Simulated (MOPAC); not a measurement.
# PM6 run of TiBrClF2 (SMILES [F][Ti]([F])([Cl])[Br])

What is the adiabatic ionisation energy of TiBrClF2 at PM6? 

The calculation is run with MOPAC 23.2.5.

### 1 Starting point

TiBrClF2: 5 atoms, total charge 0, spin state singlet. As SMILES, `[F][Ti]([F])([Cl])[Br]`. All atoms were displaced at random from a relaxed shape. The run starts from this shape.

Bond lengths: F1–Ti2 1.744 Å, Ti2–F3 1.719 Å, Ti2–Cl4 2.196 Å, Ti2–Br5 2.326 Å. Angles: F1–Ti2–F3 109.3°, F1–Ti2–Cl4 109.0°, F1–Ti2–Br5 109.2°, F3–Ti2–Cl4 109.1°, F3–Ti2–Br5 110.2°, Cl4–Ti2–Br5 110.0°.

### 2 A structure relaxation at PM6

The input, input.mop:

```
PRECISE MULLIK GNORM=0.02 CYCLES=300 EF DISP PM6 THREADS=1 AUX(PRECISION=6)
BrClF2Ti optimise

F -0.055660 1 -0.291898 1 1.775559 1
Ti 0.078504 1 -0.093143 1 0.048504 1
F 1.416498 1 -1.005778 1 -0.526344 1
Cl -1.758216 1 -0.833521 1 -0.899625 1
Br 0.372905 1 2.161339 1 -0.441823 1
```

Run with:

```
$ mopac input.mop
```

input.out:

```text
MOPAC v23.2.5
PM6 CALCULATION RESULTS
[...]
 *  GNORM      - EXIT WHEN GRADIENT NORM DROPS BELOW 0.020
[...]
           Empirical Formula: F2 Ti Cl Br  =     5 atoms
      MOLECULAR POINT GROUP   :   Cs
[...]
 CYCLE:     1 TIME:   0.008 TIME LEFT:  2.00D  GRAD.:    74.394 HEAT: -249.4107
[...]
 CYCLE:    26 TIME:   0.008 TIME LEFT:  2.00D  GRAD.:     0.017 HEAT: -253.2526
[...]
     SCF FIELD WAS ACHIEVED
[...]
                              SUM =       -253.25256 KCAL/MOL = FINAL HEAT OF FORMATION
          TOTAL ENERGY            =      -1499.55260 EV
          ELECTRONIC ENERGY       =      -3280.04960 EV
          CORE-CORE REPULSION     =       1780.49701 EV
          COSMO AREA              =        135.36 SQUARE ANGSTROMS
          COSMO VOLUME            =        129.19 CUBIC ANGSTROMS
          GRADIENT NORM           =          0.01650          =       0.00738 PER ATOM
          IONIZATION POTENTIAL    =         11.325102 EV
          HOMO LUMO ENERGIES (EV) =        -11.325 -3.156
          NO. OF FILLED LEVELS    =         16
          MOLECULAR WEIGHT        =        201.2538         POINT GROUP:  Cs
[...]
                             CARTESIAN COORDINATES
   1    F       -0.158346695    -0.313575210     1.790436436
   2   Ti        0.040506779    -0.069285759     0.027405960
   3    F        1.391885366    -1.054160980    -0.613865730
   4   Cl       -1.718263733    -0.960426971    -0.833072005
   5   Br        0.437784789     2.261562226    -0.434396773
           Empirical Formula: F2 Ti Cl Br  =     5 atoms
      MOLECULAR POINT GROUP   :   Cs
[...]
              NET ATOMIC CHARGES AND DIPOLE CONTRIBUTIONS
  ATOM NO.   TYPE          CHARGE      No. of ELECS.   s-Pop       p-Pop       d-Pop
    1          F          -0.371955        7.3720     1.92947     5.44248
    2         Ti           1.111538        2.8885     0.02292     0.63999     2.22555
    3          F          -0.371935        7.3719     1.92947     5.44246
    4         Cl          -0.139986        7.1400     1.99134     5.14739     0.00126
    5         Br          -0.227661        7.2277     1.93871     5.28732     0.00163
 DIPOLE           X         Y         Z       TOTAL
 POINT-CHG.    -1.311     0.246    -0.921     1.621
 HYBRID         0.487    -0.049     0.330     0.591
 SUM           -0.823     0.197    -0.591     1.032
[...]
 * JOB ENDED NORMALLY *
[...]
```

Run time: 0.26 s. Hardware: 1 thread of AMD EPYC 7R43 (Zen 3), shared host.

The path in brief:

| step | energy from the first frame kept (eV) | largest force (eV/Å) |
| --- | --- | --- |
| 0 | 0.0000 | 2.0078 |
| 2 | -0.1306 | 0.8046 |
| 4 | -0.1466 | 0.1287 |
| 6 | -0.1565 | 0.2152 |
| 8 | -0.1628 | 0.0684 |
| 10 | -0.1657 | 0.0778 |
| 12 | -0.1663 | 0.0273 |
| 14 | -0.1664 | 0.0153 |
| 16 | -0.1666 | 0.0136 |
| 18 | -0.1666 | 0.0017 |
| 20 | -0.1666 | 0.0013 |
| 22 | -0.1666 | 0.0006 |
| 24 | -0.1666 | 0.0006 |
| 25 | -0.1666 | 0.0005 |

After the run. Bond lengths: F1–Ti2 1.791 Å, Ti2–F3 1.791 Å, Ti2–Cl4 2.151 Å, Ti2–Br5 2.409 Å. Angles: F1–Ti2–F3 111.2°, F1–Ti2–Cl4 104.3°, F1–Ti2–Br5 109.8°, F3–Ti2–Cl4 104.2°, F3–Ti2–Br5 109.8°, Cl4–Ti2–Br5 117.3°.

### 3 The doublet cation: a structure relaxation at PM6

The input, calc.mop:

```
PM6 DISP GNORM=0.05 DOUBLET UHF CHARGE=1 CYCLES=300 AUX(PRECISION=6) THREADS=1
BrClF2Ti

F     -0.158347 +1    -0.313575 +1     1.790436 +1
Ti     0.040507 +1    -0.069286 +1     0.027406 +1
F      1.391885 +1    -1.054161 +1    -0.613866 +1
Cl    -1.718264 +1    -0.960427 +1    -0.833072 +1
Br     0.437785 +1     2.261562 +1    -0.434397 +1
```

Run with:

```
$ mopac calc.mop
```

calc.out:

```text
MOPAC v23.2.5
PM6 CALCULATION RESULTS
[...]
 *  GNORM      - EXIT WHEN GRADIENT NORM DROPS BELOW 0.050
[...]
           Empirical Formula: F2 Ti Cl Br  =     5 atoms
      MOLECULAR POINT GROUP   :   Cs
[...]
 CYCLE:     1 TIME:   0.023 TIME LEFT:  2.00D  GRAD.:   100.325 HEAT: -4.377404
[...]
 CYCLE:    34 TIME:   0.008 TIME LEFT:  2.00D  GRAD.:     0.045 HEAT: -17.71345
[...]
     SCF FIELD WAS ACHIEVED
[...]
                              SUM =        -17.71345 KCAL/MOL = FINAL HEAT OF FORMATION
          TOTAL ENERGY            =      -1489.33866 EV
          ELECTRONIC ENERGY       =      -3230.91156 EV
          CORE-CORE REPULSION     =       1741.57290 EV
          COSMO AREA              =        139.51 SQUARE ANGSTROMS
          COSMO VOLUME            =        135.25 CUBIC ANGSTROMS
          GRADIENT NORM           =          0.04529          =       0.02025 PER ATOM
          IONIZATION POTENTIAL    =         16.482599 EV
          ALPHA SOMO LUMO (EV)    =        -17.008 -7.927
          BETA  SOMO LUMO (EV)    =        -16.483 -9.042
          NO. OF ALPHA ELECTRONS  =         16
          NO. OF BETA  ELECTRONS  =         15
          MOLECULAR WEIGHT        =        201.2538         POINT GROUP:  Cs
[...]
                             CARTESIAN COORDINATES
   1    F       -0.077408513    -0.216463116     1.867516245
   2   Ti        0.013999558    -0.387212418     0.110116413
   3    F        1.522869229    -0.971284256    -0.603048625
   4   Cl       -1.793502105    -0.812389122    -0.927339292
   5   Br        0.405088892     2.321344568    -0.478503947
           Empirical Formula: F2 Ti Cl Br  =     5 atoms
      MOLECULAR POINT GROUP   :   Cs
[...]
              NET ATOMIC CHARGES AND DIPOLE CONTRIBUTIONS
  ATOM NO.   TYPE          CHARGE      No. of ELECS.   s-Pop       p-Pop       d-Pop
    1          F          -0.340387        7.3404     1.92647     5.41392
    2         Ti           1.451365        2.5486     0.01535     0.54613     1.98715
    3          F          -0.340699        7.3407     1.92647     5.41423
    4         Cl          -0.029604        7.0296     1.99169     5.03639     0.00152
    5         Br           0.259325        6.7407     1.96718     4.77186     0.00163
 DIPOLE           X         Y         Z       TOTAL
 POINT-CHG.    -1.435    -0.507    -0.765     1.703
 HYBRID         0.586     0.025     0.370     0.693
 SUM           -0.849    -0.482    -0.395     1.053
[...]
                    (S**2)  =    0.752984
[...]
 * JOB ENDED NORMALLY *
[...]
```

It took 0.34 s on 1 thread of AMD EPYC 7R43 (Zen 3), shared host.

Step by step:

| step | energy from the first frame kept (eV) | largest force (eV/Å) |
| --- | --- | --- |
| 0 | 0.0000 | 3.5752 |
| 2 | -0.3924 | 2.7500 |
| 4 | -0.5370 | 0.3114 |
| 6 | -0.5489 | 0.2289 |
| 8 | -0.5697 | 0.2347 |
| 10 | -0.5771 | 0.0430 |
| 12 | -0.5774 | 0.0404 |
| 14 | -0.5778 | 0.0144 |
| 16 | -0.5779 | 0.0142 |
| 18 | -0.5780 | 0.0114 |
| 20 | -0.5781 | 0.0253 |
| 22 | -0.5783 | 0.0054 |
| 24 | -0.5783 | 0.0044 |
| 26 | -0.5783 | 0.0143 |
| 28 | -0.5783 | 0.0034 |
| 30 | -0.5783 | 0.0016 |
| 32 | -0.5781 | 0.0126 |
| 33 | -0.5783 | 0.0016 |

After the run. Bond lengths: F1–Ti2 1.768 Å, Ti2–F3 1.768 Å, Ti2–Cl4 2.127 Å, Ti2–Br5 2.799 Å. Angles: F1–Ti2–F3 118.5°, F1–Ti2–Cl4 117.4°, F1–Ti2–Br5 97.1°, F3–Ti2–Cl4 117.5°, F3–Ti2–Br5 96.6°, Cl4–Ti2–Br5 102.1°.

### 4 Outcome

At PM6:

| quantity | value |
| --- | --- |
| run 1, PM6: total energy at the end | -55.10754 Eh |
| run 1, PM6: dipole moment | 1.03 D |
| run 1, PM6: HOMO energy | -11.32 eV |
| run 1, PM6: LUMO energy | -3.16 eV |
| run 1, PM6: HOMO–LUMO gap | 8.17 eV |
| run 1, PM6: heat of formation | -253.3 kcal/mol |
| doublet cation: total energy at the end | -54.73219 Eh |
| doublet cation: HOMO energy (over α and β) | -16.48 eV |
| doublet cation: LUMO energy (over α and β) | -9.04 eV |
| doublet cation: heat of formation | -17.7 kcal/mol |
| doublet cation: ⟨S²⟩ | 0.753 |
| adiabatic ionisation energy (to the doublet cation, no zero-point term) | 10.214 eV |

**Reading.** The adiabatic ionisation energy (to the doublet cation, no zero-point term) is 10.21 eV (985 kJ/mol). The optimisation (run 1, PM6) took 25 steps and changed the energy by -0.167 eV. The optimisation (doublet cation) took 33 steps and changed the energy by -0.578 eV.
